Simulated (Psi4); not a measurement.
# SiHClOF (SMILES O[Si](F)Cl) at U-revPBE0/cc-pVTZ-F12 (density fitting)

What is the energy change on altering one bond length of SiHClOF at U-revPBE0/cc-pVTZ-F12 (density fitting)? 

The results are computed with Psi4 1.11.

## 1. The structure to begin with

The species is SiHClOF (5 atoms), meant as a doublet with charge 0. SMILES: `O[Si](F)Cl`. The shape is that of a PBE0-D4/def2-TZVP optimisation. This is one conformer, not always the lowest.

Bond lengths: O1–Si2 1.630 Å, Si2–F3 1.596 Å, Si2–Cl4 2.040 Å, O1–H5 0.960 Å. Angles: O1–Si2–F3 109.7°, O1–Si2–Cl4 106.8°, F3–Si2–Cl4 108.8°, Si2–O1–H5 117.9°.

## 2. Energy and forces at U-revPBE0/cc-pVTZ-F12 (density fitting)

File job.in:

```
memory 1600 MB

molecule system {
  0 2
  O     -0.003500     1.141300    -0.013500
  Si     0.078300    -0.426700     0.425700
  F      0.979500    -1.232100    -0.616800
  Cl    -1.825100    -1.157700     0.353200
  H      0.820600     1.601600    -0.189800
  units angstrom
}

set {
  reference uks
}

gradient('revpbe0/cc-pVTZ-F12')
print_variables()
```

On the command line:

```bash
$ psi4 -i job.in -o job.out -n 1
```

job.out:

```text
[...]
  Running in c1 symmetry.
[...]
  Nuclear repulsion =  217.611250474468363
[...]
  Multiplicity = 2
[...]
  Nalpha       = 25
  Nbeta        = 24
[...]
    Number of basis functions: 248
[...]
   @DF-UKS iter   1:  -925.17483066789760   -2.60212e-01   3.37507e-03 ADIIS/DIIS
[...]
   @DF-UKS iter  13:  -925.39436448488232   -1.13687e-11   6.90697e-09 DIIS
[...]
   @S^2 Observed:                7.520341852E-01
[...]
    Orbital Energies [Eh]
    ---------------------
    Alpha Occupied:
       1A   -101.728793     2A    -66.350048     3A    -24.788376
       4A    -19.253661     5A     -9.546415     6A     -7.274889
       7A     -7.269291     8A     -7.268914     9A     -5.415877
      10A     -3.747921    11A     -3.745840    12A     -3.744632
      13A     -1.243230    14A     -1.074763    15A     -0.866642
      16A     -0.611519    17A     -0.551301    18A     -0.488514
      19A     -0.483515    20A     -0.451882    21A     -0.428435
      22A     -0.397001    23A     -0.363744    24A     -0.359815
      25A     -0.253867
    Alpha Virtual:
[...]
  @DF-UKS Final Energy:  -925.39436448488232
   => Energetics <=
    Nuclear Repulsion Energy =            217.6112504744683633
    One-Electron Energy =               -1713.9798521708264616
    Two-Electron Energy =                 622.8304398364181225
    DFT Exchange-Correlation Energy =     -51.8562026249422985
    Empirical Dispersion Energy =           0.0000000000000000
    VV10 Nonlocal Energy =                  0.0000000000000000
    Total Energy =                       -925.3943644848823169
[...]
 Multipole Moments:
 ------------------------------------------------------------------------------------
     Multipole            Electronic (a.u.)      Nuclear  (a.u.)        Total (a.u.)
 ------------------------------------------------------------------------------------
 L = 1.  Multiply by 2.5417464519 to convert [e a0] to [Debye]
 Dipole X            :         -0.5638216            1.1356705            0.5718489
 Dipole Y            :         -2.7064155            3.2137269            0.5073113
 Dipole Z            :         -0.0175066            0.1995461            0.1820395
 Magnitude           :                                                    0.7858208
[...]
  -Total Gradient:
     Atom            X                  Y                   Z
    ------   -----------------  -----------------  -----------------
       1       -0.001931218569    -0.002424285772     0.000563925438
       2       -0.000559384438     0.000465730646    -0.000320682269
       3       -0.000836651855     0.000763860066     0.000373264014
       4        0.001636154699     0.000797744360    -0.000253247573
       5        0.001677470150     0.000529622926    -0.000367616895
[...]
```

Run time: 33 s. Hardware: 1 thread of Intel Xeon Platinum 8375C at 2.90GHz (Ice Lake), shared host; peak memory 1.1 GiB.

## 3. The distorted shape at the same level

File input.dat:

```
memory 1600 mb

molecule system {
  0 2
  O     -1.239608     0.450874     0.250941
  Si    -1.157808    -1.117126     0.690141
  F     -0.256608    -1.922526    -0.352359
  Cl    -3.061208    -1.848126     0.617641
  H      0.820600     1.601600    -0.189800
}

set reference uks

E = gradient('revpbe0/cc-pVTZ-F12')
print_variables()
```

On the command line:

```bash
$ psi4 -n 1 input.dat output.dat
```

output.dat:

```text
[...]
  Running in c1 symmetry.
[...]
  Nuclear repulsion =  212.812512900161721
[...]
  Multiplicity = 2
[...]
  Nalpha       = 25
  Nbeta        = 24
[...]
    Number of basis functions: 248
[...]
   @DF-UKS iter   1:  -924.71337681580746   -1.11261e-01   3.97269e-03 ADIIS/DIIS
[...]
   @DF-UKS iter  27:  -925.22754121770311   -4.20641e-12   3.28676e-09 DIIS
[...]
   @S^2 Observed:                7.560365279E-01
[...]
    Orbital Energies [Eh]
    ---------------------
    Alpha Occupied:
       1A   -101.766133     2A    -66.390885     3A    -24.821859
       4A    -19.219077     5A     -9.582771     6A     -7.311464
       7A     -7.305393     8A     -7.304792     9A     -5.454684
      10A     -3.788070    11A     -3.784371    12A     -3.781768
      13A     -1.270794    14A     -0.960852    15A     -0.892776
      16A     -0.595283    17A     -0.514343    18A     -0.507237
      19A     -0.488681    20A     -0.406108    21A     -0.399535
      22A     -0.387302    23A     -0.338553    24A     -0.326995
      25A     -0.281668
    Alpha Virtual:
[...]
  @DF-UKS Final Energy:  -925.22754121770311
   => Energetics <=
    Nuclear Repulsion Energy =            212.8125129001617211
    One-Electron Energy =               -1703.7177240858488858
    Two-Electron Energy =                 617.3951484913499144
    DFT Exchange-Correlation Energy =     -51.7174785233658412
    Empirical Dispersion Energy =           0.0000000000000000
    VV10 Nonlocal Energy =                  0.0000000000000000
    Total Energy =                       -925.2275412177031058
[...]
 Multipole Moments:
 ------------------------------------------------------------------------------------
     Multipole            Electronic (a.u.)      Nuclear  (a.u.)        Total (a.u.)
 ------------------------------------------------------------------------------------
 L = 1.  Multiply by 2.5417464519 to convert [e a0] to [Debye]
 Dipole X            :         -2.3513141            2.3057488           -0.0455653
 Dipole Y            :         -5.0941293            3.8672721           -1.2268572
 Dipole Z            :          0.9602405           -0.0507692            0.9094713
 Magnitude           :                                                    1.5278720
[...]
  -Total Gradient:
     Atom            X                  Y                   Z
    ------   -----------------  -----------------  -----------------
       1       -0.016059937086     0.064810790302    -0.047712894686
       2        0.029417584799    -0.087886551526     0.090113810562
       3       -0.000898128026     0.011365977346    -0.027347457575
       4       -0.010314388193     0.013112621879    -0.015734254387
       5       -0.002087240062    -0.001308050884     0.000596684483
[...]
```

Run time: 53 s. Hardware: 1 thread of Intel Xeon Platinum 8375C at 2.90GHz (Ice Lake), shared host; peak memory 1.1 GiB.

## 4. Outcome

Level: U-revPBE0/cc-pVTZ-F12 (density fitting).

```
                                                         quantity          value
                                        first shape: total energy  -925.39436 Eh
                                       first shape: dipole moment         2.00 D
                  first shape: HOMO energy (highest over α and β)       -6.91 eV
                   first shape: LUMO energy (lowest over α and β)       -2.79 eV
                                                first shape: ⟨S²⟩          0.752
                            first shape: largest force on an atom     0.162 eV/Å
                                    distorted shape: total energy  -925.22754 Eh
                                   distorted shape: dipole moment         3.88 D
              distorted shape: HOMO energy (highest over α and β)       -7.66 eV
               distorted shape: LUMO energy (lowest over α and β)       -5.10 eV
                                            distorted shape: ⟨S²⟩          0.756
                        distorted shape: largest force on an atom     6.647 eV/Å
energy change with the O1–H5 bond stretched from 0.960 to 2.401 Å       4.539 eV
```

**Reading.** With the O1–H5 bond stretched from 0.960 to 2.401 Å the energy rises by 4.54 eV (438 kJ/mol). The first shape isn't relaxed at this level, so the change isn't measured from a minimum.
